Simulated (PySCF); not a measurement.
**[Ac(NH3)3]3+: a change of charge**

Aim: at the relaxed geometry of [Ac(NH3)3]3+, try a change of charge. It is a constructed species; whether it can be made isn't addressed.

Program: PySCF 2.14.0. Level of theory: PBE, Ac Stuttgart RSC 1997 with ECP60, N def2-SVP, H def2-SVP; scalar-relativistic core potentials, no spin–orbit coupling. These are calculated values, not measurements.

4 further runs of the same task are left out: 2 for a known fault of the program, 2 that didn't finish.

## (1) The starting structure

13 atoms, charge 3, spin multiplicity 1.

Bond lengths: Ac1–N2 2.650 Å, Ac1–N6 2.650 Å, Ac1–N10 2.650 Å, N2–H3 1.044 Å, N2–H4 1.044 Å, N2–H5 1.044 Å, N6–H7 1.044 Å, N6–H8 1.044 Å, N6–H9 1.044 Å, N10–H11 1.044 Å, N10–H12 1.044 Å, N10–H13 1.044 Å. Angles: N2–Ac1–N6 120.0°, N2–Ac1–N10 120.0°, N6–Ac1–N10 120.0°, Ac1–N2–H3 115.9°, Ac1–N2–H4 115.9°, Ac1–N2–H5 115.9°, H3–N2–H4 102.3°, H3–N2–H5 102.4°, H4–N2–H5 102.4°, Ac1–N6–H7 115.9°, Ac1–N6–H8 115.9°, Ac1–N6–H9 115.9°, H7–N6–H8 102.3°, H7–N6–H9 102.4°, H8–N6–H9 102.4°, Ac1–N10–H11 115.9°, Ac1–N10–H12 115.9°, Ac1–N10–H13 115.9° and more.

Coordinates:

```xyz
13

Ac    0.00000    0.00000    0.00000
N     2.65049    0.00060    0.00000
H     3.10637   -0.46998    0.81279
H     3.10637   -0.46998   -0.81279
H     3.10613    0.93938    0.00000
N    -1.32576    2.29509    0.00000
H    -1.14617    2.92518    0.81279
H    -1.14617    2.92518   -0.81279
H    -2.36659    2.22029    0.00000
N    -1.32472   -2.29569    0.00000
H    -1.96020   -2.45520    0.81279
H    -1.96020   -2.45520   -0.81279
H    -0.73954   -3.15967    0.00000
```

Formal oxidation states: Ac +3. An earlier session relaxed this geometry at PBE, Ac Stuttgart RSC 1997 with ECP60, N def2-SVP, H def2-SVP (singlet, point group C3h). Its vibrations showed it to be a saddle point, relaxed within its symmetry.

Its energy there is -543.992592 Eh.

## (2) One electron removed, multiplicity 2

The input, run.py (the lines that set the calculation):

```python
mol = gto.M(atom='''
Ac     0.00000     0.00000     0.00000
N      2.65049     0.00060     0.00000
H      3.10637    -0.46998     0.81279
H      3.10637    -0.46998    -0.81279
H      3.10613     0.93938     0.00000
N     -1.32576     2.29509     0.00000
H     -1.14617     2.92518     0.81279
H     -1.14617     2.92518    -0.81279
H     -2.36659     2.22029     0.00000
N     -1.32472    -2.29569     0.00000
H     -1.96020    -2.45520     0.81279
H     -1.96020    -2.45520    -0.81279
H     -0.73954    -3.15967     0.00000''',
    basis={'Ac': 'Stuttgart RSC 1997', 'N': 'def2-SVP', 'H': 'def2-SVP'},
    ecp={'Ac': 'Stuttgart RSC 1997'},
    charge=4, spin=1)
mf = dft.UKS(mol, xc='PBE')
mf.grids.atom_grid = (50, 194)  # f atoms: unpruned, at least (60, 302)
mf = mf.density_fit()  # fitting sets: Ac AutoAux, N def2-universal-JKFIT, H def2-universal-JKFIT
mf.conv_tol = 1e-08; mf.max_cycle = 55
mf.kernel(dm0)  # dm0: the density of the relaxed state
```

Run with:

```
$ OMP_NUM_THREADS=4 python run.py
```

What it wrote:

```text
init E= -543.995261287307
cycle= 1 E= -543.041416741536  delta_E= 0.954  |g|= 0.279  |ddm|= 0.664
  HOMO = -0.950269241124  LUMO = -0.949061559885  gap/eV = 0.03286
cycle= 2 E= -542.667082742189  delta_E= 0.374  |g|= 0.865  |ddm|= 1.22
  HOMO = -1.02535312677  LUMO = -1.01570787863  gap/eV = 0.26246
cycle= 3 E= -543.022819989331  delta_E= -0.356  |g|= 0.322  |ddm|= 1.06
  HOMO = -1.00812748599  LUMO = -0.996438993742  gap/eV = 0.31806
cycle= 4 E= -543.037092251074  delta_E= -0.0143  |g|= 0.294  |ddm|= 0.922
  HOMO = -1.00632802856  LUMO = -0.996083061316  gap/eV = 0.27878
cycle= 5 E= -543.016928602685  delta_E= 0.0202  |g|= 0.302  |ddm|= 0.475
  HOMO = -1.00636672601  LUMO = -0.994476899543  gap/eV = 0.32354
cycle= 6 E= -543.016375006231  delta_E= 0.000554  |g|= 0.298  |ddm|= 0.914
  HOMO = -1.00235706477  LUMO = -0.995880518557  gap/eV = 0.17624
cycle= 7 E= -543.051977380548  delta_E= -0.0356  |g|= 0.219  |ddm|= 0.248
  HOMO = -1.00139670562  LUMO = -0.99804437576  gap/eV = 0.09122
cycle= 8 E= -543.058960118433  delta_E= -0.00698  |g|=  0.2  |ddm|= 0.517
  HOMO = -1.00306385327  LUMO = -0.995446725734  gap/eV = 0.20727
cycle= 9 E= -543.031813395361  delta_E= 0.0271  |g|= 0.268  |ddm|= 0.936
  HOMO = -1.00303753106  LUMO = -0.995462264641  gap/eV = 0.20613
cycle= 10 E= -543.032060111061  delta_E= -0.000247  |g|= 0.268  |ddm|= 0.00205
  HOMO = -1.00239872518  LUMO = -0.996770808983  gap/eV = 0.15314
cycle= 11 E= -543.039962036773  delta_E= -0.0079  |g|= 0.252  |ddm|= 0.0448
...
cycle= 45 E= -543.094074829671  delta_E= -2.63e-05  |g|= 0.0132  |ddm|= 0.00188
  HOMO = -0.996160355998  LUMO = -0.90207187951  gap/eV = 2.56028
cycle= 46 E= -543.094158244113  delta_E= -8.34e-05  |g|= 0.00837  |ddm|= 0.00753
  HOMO = -0.996212783284  LUMO = -0.902023250775  gap/eV = 2.56303
cycle= 47 E= -543.094207431371  delta_E= -4.92e-05  |g|= 0.00451  |ddm|= 0.00729
  HOMO = -0.996305851425  LUMO = -0.901980635363  gap/eV = 2.56672
cycle= 48 E= -543.094224971375  delta_E= -1.75e-05  |g|= 0.00292  |ddm|= 0.0054
  HOMO = -0.996373529715  LUMO = -0.901976526807  gap/eV = 2.56867
cycle= 49 E= -543.094231005367  delta_E= -6.03e-06  |g|= 0.00257  |ddm|= 0.00394
  HOMO = -0.996360428385  LUMO = -0.901952846037  gap/eV = 2.56896
cycle= 50 E= -543.094230055055  delta_E= 9.5e-07  |g|= 0.00326  |ddm|= 0.00253
  HOMO = -0.996331599582  LUMO = -0.901965617482  gap/eV = 2.56783
cycle= 51 E= -543.094234501052  delta_E= -4.45e-06  |g|= 0.00236  |ddm|= 0.00197
  HOMO = -0.996220551349  LUMO = -0.901974356336  gap/eV = 2.56457
cycle= 52 E= -543.094239878198  delta_E= -5.38e-06  |g|= 0.00063  |ddm|= 0.00397
  HOMO = -0.996240048355  LUMO = -0.901995199201  gap/eV = 2.56453
cycle= 53 E= -543.094240494719  delta_E= -6.17e-07  |g|= 0.000542  |ddm|= 0.00255
  HOMO = -0.996242592775  LUMO = -0.901963922343  gap/eV = 2.56545
cycle= 54 E= -543.094240554551  delta_E= -5.98e-08  |g|= 0.000515  |ddm|= 0.0013
  HOMO = -0.996268904309  LUMO = -0.901968987192  gap/eV = 2.56603
cycle= 55 E= -543.094240535176  delta_E= 1.94e-08  |g|= 0.000543  |ddm|= 0.000415
SCF not converged.
```

It took 1.9 min on 4 threads of AMD EPYC 7R43 (Zen 3), shared host.

The SCF didn't converge.

## (3) One electron added, multiplicity 2

Edit run.py (the lines that set the calculation) of step 2 so:

```diff
@@ -16,3 +16,3 @@
     ecp={'Ac': 'Stuttgart RSC 1997'},
-    charge=4, spin=1)
+    charge=2, spin=1)
 mf = dft.UKS(mol, xc='PBE')
```

Run with:

```
$ OMP_NUM_THREADS=4 python run.py
```

What it wrote:

```text
init E= -543.995077271259
  HOMO = -0.593859114095  LUMO = -0.591486149408  gap/eV = 0.06457
cycle= 1 E= -544.473026270509  delta_E= -0.478  |g|= 0.157  |ddm|= 2.04
  HOMO = -0.373700407374  LUMO = -0.342367878586  gap/eV = 0.85260
cycle= 2 E= -544.480040762224  delta_E= -0.00701  |g|= 0.158  |ddm|= 1.72
  HOMO = -0.409201978793  LUMO = -0.37099893418  gap/eV = 1.03956
cycle= 3 E= -544.497182957656  delta_E= -0.0171  |g|= 0.0187  |ddm|= 0.662
  HOMO = -0.413697215621  LUMO = -0.374096820775  gap/eV = 1.07758
cycle= 4 E= -544.497253602214  delta_E= -7.06e-05  |g|= 0.0129  |ddm|= 0.188
  HOMO = -0.414016224648  LUMO = -0.373934690786  gap/eV = 1.09067
cycle= 5 E= -544.497317516352  delta_E= -6.39e-05  |g|= 0.00376  |ddm|= 0.0196
  HOMO = -0.413775185847  LUMO = -0.373530732145  gap/eV = 1.09511
cycle= 6 E= -544.497324920599  delta_E= -7.4e-06  |g|= 0.000233  |ddm|= 0.0137
  HOMO = -0.41373675312  LUMO = -0.373467824344  gap/eV = 1.09577
cycle= 7 E= -544.49732495085  delta_E= -3.03e-08  |g|= 5.91e-05  |ddm|= 0.000812
  HOMO = -0.413735087322  LUMO = -0.373463478598  gap/eV = 1.09585
cycle= 8 E= -544.497324952917  delta_E= -2.07e-09  |g|= 1.29e-05  |ddm|= 0.000165
  HOMO = -0.413735267711  LUMO = -0.373464421588  gap/eV = 1.09583
Extra cycle  E= -544.497324953025  delta_E= -1.08e-10  |g|= 1.3e-05  |ddm|= 3.27e-05
converged SCF energy = -544.497324953025  <S^2> = 0.75067676  2S+1 = 2.0006766
```

Run time: 8.3 s. Hardware: 4 threads of AMD EPYC 7R43 (Zen 3), shared host.

Result: E = -544.497325 Eh (-13.734 eV from the relaxed state), HOMO -11.26 eV, LUMO -10.16 eV (over both spins), ⟨S²⟩ = 0.751, Mulliken charge on Ac1 +1.02 e. 

## (4) The states side by side

| state | energy from the relaxed state (eV) | ⟨S²⟩ | time |
| --- | --- | --- | --- |
| charge +3, singlet, vacuum (relaxed) | 0 | 0.00 |  |
| charge +2, doublet, vacuum | -13.73 | 0.75 | 8.3 s |

An electron taken off or put on is at rest in vacuum. 

Adding an electron vertically releases 13.73 eV (doublet). The bases are small and lack diffuse functions. Spin–orbit coupling is left out.
